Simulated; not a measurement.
# AlH5S2Si: rigid scan of one bond length from a Python script

How does the energy of AlH5S2Si change as one bond is stretched? The task is a rigid scan of one bond length, for AlH5S2Si. SMILES: [AlH2][SiH2]SS.

Program: the Python package of the program. Level of theory: CAM-B3LYP/6-31G*. These are calculated values, not measurements.

**1. Starting point**

Bond lengths: Al1–Si2 2.296 Å, Si2–S3 2.131 Å, S3–S4 2.031 Å, Al1–H5 1.643 Å, Al1–H6 1.644 Å, Si2–H7 1.452 Å, Si2–H8 1.511 Å, S4–H9 1.439 Å. Angles: Al1–Si2–S3 109.6°, Al1–Si2–H7 111.2°, Al1–Si2–H8 108.1°, S3–Si2–H7 109.5°, S3–Si2–H8 109.1°, H7–Si2–H8 109.3°, Si2–Al1–H5 121.8°, Si2–Al1–H6 121.9°, H5–Al1–H6 116.3°, Si2–S3–S4 94.3°, S3–S4–H9 94.5°.

No structure file is read: the coordinates are typed or built in the script.

**2. The script**

Contents of run_scan.py:

```python
"""Potential curve of AlH5S2Si along one bond."""

import dft as az
from ase import Atoms
import numpy as np

BASIS_SET = "6-31G*"
XC = "cam_b3lyp"

atoms = Atoms(["Al", "Si", "S", "S", "H", "H", "H", "H", "H"], positions=[
    [-0.5212, 1.0759, -1.0809],
    [0.8448, -0.6578, -0.4482],
    [1.2468, -0.5264, 1.6399],
    [-0.6153, -1.1198, 2.1908],
    [-1.0301, 1.2551, -2.6323],
    [-1.0731, 2.186, -0.0005],
    [0.2345, -1.9418, -0.7448],
    [2.1434, -0.5352, -1.211],
    [-1.1413, 0.2176, 2.2699],
])
geometry = az.Crystal.molecule_from_ase(atoms)

symbols = [site.symbol for site in geometry.cartesian_sites]
start = np.array([site.position_ang for site in geometry.cartesian_sites])
axis = (start[6] - start[1]) / np.linalg.norm(start[6] - start[1])
moving = [6]
lengths, energies = [1.278, 1.336, 1.394, 1.452, 1.51, 1.568, 1.627, 1.714], []
for length in lengths:
    xyz = start.copy()
    xyz[moving] += (length - np.linalg.norm(start[6] - start[1])) * axis
    point = az.Crystal.molecule()
    for symbol, place in zip(symbols, xyz):
        point = point.atom(symbol, place.tolist())
    base = (
        point.calculation()
        .basis(gaussian=BASIS_SET)
        .functional(XC)
    )
    rep = base.run(threads=1).report
    energies.append(rep["free_energy_ev"])
    print(f"r = {length:6.3f} A  E = {energies[-1]:.5f} eV  <S^2> = {abs(rep['mean_field']['state']['spin_squared']):.3f}")

# quartic fit about the minimum
fit = np.polynomial.Polynomial.fit(lengths, np.array(energies) - min(energies), 4).convert()
roots = [r.real for r in fit.deriv().roots() if abs(r.imag) < 1e-9 and fit.deriv(2)(r.real) > 0]
r_e = min(roots, key=lambda r: abs(r - lengths[int(np.argmin(energies))]))
print(f"minimum of the fit at {r_e:.4f} A, force constant {fit.deriv(2)(r_e):.2f} eV/A^2")
```

**3. What the engine is handed**

The engine receives this input (first run):

```yaml
crystal:
  periodic: [false, false, false]
  atoms:
    - { symbol: Al, position_ang: [-0.5212, 1.0759, -1.0809] }
    - { symbol: Si, position_ang: [0.8448, -0.6578, -0.4482] }
    - { symbol: S, position_ang: [1.2468, -0.5264, 1.6399] }
    - { symbol: S, position_ang: [-0.6153, -1.1198, 2.1908] }
    - { symbol: H, position_ang: [-1.0301, 1.2551, -2.6323] }
    - { symbol: H, position_ang: [-1.0731, 2.186, -0.0005] }
    - { symbol: H, position_ang: [0.3077356913254812, -1.7877206494151765, -0.7092081500128826] }
    - { symbol: H, position_ang: [2.1434, -0.5352, -1.211] }
    - { symbol: H, position_ang: [-1.1413, 0.2176, 2.2699] }
basis:
  gaussian:
    orbitals: "6-31G*"
hamiltonian:
  xc: cam_b3lyp
```

**4. Launch**

Launch:

```console
python run_scan.py
```

Output:

```text
r =  1.278 A  E = -36224.28793 eV  <S^2> = 0.000
r =  1.336 A  E = -36224.57673 eV  <S^2> = 0.000
r =  1.394 A  E = -36224.74715 eV  <S^2> = 0.000
r =  1.452 A  E = -36224.82498 eV  <S^2> = 0.000
r =  1.510 A  E = -36224.83077 eV  <S^2> = 0.000
r =  1.568 A  E = -36224.78090 eV  <S^2> = 0.000
r =  1.627 A  E = -36224.68657 eV  <S^2> = 0.000
r =  1.714 A  E = -36224.48978 eV  <S^2> = 0.000
minimum of the fit at 1.4854 A, force constant 18.39 eV/A^2
```

Run time: 35 s. Hardware: 1 thread of Arm Neoverse V1, shared host; peak memory 0.28 GiB.

**5. Inputs of later runs**

The engine's inputs for some of the other runs:

Run 2, against run 1:

```diff
@@ -10 +10 @@
-    - { symbol: H, position_ang: [0.3077356913254812, -1.7877206494151765, -0.7092081500128826] }
+    - { symbol: H, position_ang: [0.2833618807596579, -1.8390003033009983, -0.721053590310807] }
```

Run 6, against run 1:

```diff
@@ -10 +10 @@
-    - { symbol: H, position_ang: [0.3077356913254812, -1.7877206494151765, -0.7092081500128826] }
+    - { symbol: H, position_ang: [0.18586663849636498, -2.044118918844285, -0.768435351502504] }
```

Run 8, against run 1:

```diff
@@ -10 +10 @@
-    - { symbol: H, position_ang: [0.3077356913254812, -1.7877206494151765, -0.7092081500128826] }
+    - { symbol: H, position_ang: [0.12451187396860308, -2.1732021855223884, -0.7982531839765891] }
```

**6. Run by run**

The 8 runs, in the order started:

```csv
run,distance (Å),energy from run 5 (eV),SCF cycles,CPU time (s)
1,1.28,0.5428,17,4.3
2,1.34,0.2540,17,4.3
3,1.39,0.0836,18,4.3
4,1.45,0.0058,18,4.3
5,1.51,0.0000,18,4.3
6,1.57,0.0499,18,4.3
7,1.63,0.1442,18,4.3
8,1.71,0.3410,18,4.3
```

**7. What came out**

```
                        quantity     value
bond length at the fit's minimum  1.4854 Å
                   runs compared         8
                 range of energy  0.543 eV
      lowest point, distance (Å)      1.51
```

What this shows: The lowest point, at 1.51, lies inside the range. The ends stand 0.543 and 0.341 eV above it. The rest of the molecule is held rigid at a force-field or estimated start geometry, and the basis set is modest; single-reference methods fail as a bond breaks. The orbitals are restricted, so S² is zero by construction.
